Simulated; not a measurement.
Born–Oppenheimer molecular dynamics of a periodic cell of 31 atoms, In$_{8}$Cu$_{7}$O$_{16}$ (host InCuO2, host structure P6_3/mmc, one Cu atom removed), cell charge -1. It starts from an unrelaxed structure (largest force component 1.22 eV/Å).

Method: DFT PBE, scalar-relativistic, plane waves, PAW. Settings: cutoff 420 eV, k mesh 1x2x1, fermi-dirac smearing 0.05 eV, no spin polarisation.

```yaml
ensemble: NVT, Nosé–Hoover chain
time_step: 1 fs
steps_asked: 180
set_temperature: 1500 K
thermostat: time constant 50 fs, chain length 3
seed: 973257
```

First frame:

```xyz
31
Lattice="-3.4508 -5.9769 0.0000 5.1761 -2.9884 0.0000 0.0000 0.0000 11.7815" Properties=species:S:1:pos:R:3
In 0.000 -5.977 0.000
In 0.000 -5.977 5.891
Cu 0.000 -3.985 2.945
O 0.000 -3.985 1.083
O 1.725 -4.981 6.973
O 0.000 -3.985 4.808
O 1.725 -4.981 10.699
In -1.725 -2.988 0.000
In -1.725 -2.988 5.891
Cu 3.451 -3.985 2.945
Cu 0.000 -1.992 8.836
O 3.451 -3.985 1.083
O 0.000 -1.992 6.973
O 3.451 -3.985 4.808
O 0.000 -1.992 10.699
In 1.725 -2.988 0.000
In 1.725 -2.988 5.891
Cu 1.725 -0.996 2.945
Cu 3.451 -1.992 8.836
O 1.725 -0.996 1.083
O 3.451 -1.992 6.973
O 1.725 -0.996 4.808
O 3.451 -1.992 10.699
In 0.000 0.000 0.000
In 0.000 0.000 5.891
Cu 1.725 -6.973 2.945
Cu -1.725 -4.981 8.836
O 1.725 -6.973 1.083
O -1.725 -4.981 6.973
O 1.725 -6.973 4.808
O -1.725 -4.981 10.699
```

(1) What does the run give?

(2) What happens to the structure?

(3) How do temperature and energy run in time?

## Answers

(1) The run went to its last step.

```yaml
steps_done: 180
time_covered: 180 fs
mean_temperature_over_the_second_half: 1201 K
spread_of_the_potential_energy_over_the_second_half: 23.9 meV per atom
mean_potential_energy_of_the_second_half_above_the_start: 159.3 meV per atom
```

The conserved energy stayed within 0.15 meV per atom of its start (net change 0.095 meV per atom), so the integration is sound. The mean temperature of the second half is 20 % below the set value. A run of 0.18 ps of so small a system gives no equilibrium averages. Limits of this set-up: coarse k mesh, charged cell in a uniform background, uncorrected.

(2) Mean squared displacements from the first frame to the last, about the centre of mass: In 0.19 Å², Cu 0.27 Å², O 0.22 Å². The details hang on the random start.

(3) 
| time (fs) | T (K) | potential energy less start (eV) | conserved less start (meV/atom) |
| --- | --- | --- | --- |
| 0.0 | 1500 | 0.000 | 0.00 |
| 9.0 | 1281 | 0.854 | 0.03 |
| 18.0 | 905 | 2.359 | 0.08 |
| 27.0 | 771 | 2.993 | 0.06 |
| 36.0 | 733 | 3.350 | 0.04 |
| 45.0 | 666 | 3.882 | 0.09 |
| 54.0 | 815 | 3.619 | 0.05 |
| 63.0 | 870 | 3.711 | 0.05 |
| 72.0 | 822 | 4.131 | 0.10 |
| 81.0 | 1005 | 3.661 | 0.06 |
| 90.0 | 1112 | 3.537 | 0.07 |
| 99.0 | 1109 | 3.854 | 0.08 |
| 108.0 | 1092 | 4.242 | 0.08 |
| 117.0 | 1072 | 4.658 | 0.09 |
| 126.0 | 1102 | 4.901 | 0.08 |
| 135.0 | 1149 | 5.098 | 0.12 |
| 144.0 | 1367 | 4.665 | 0.05 |
| 153.0 | 1272 | 5.434 | 0.11 |
| 162.0 | 1231 | 5.943 | 0.11 |
| 171.0 | 1332 | 5.916 | 0.12 |
| 180.0 | 1451 | 5.833 | 0.10 |

Run time: 15 min on 2 threads of Arm Neoverse V2 (shared host), peak memory 1.3 GiB.
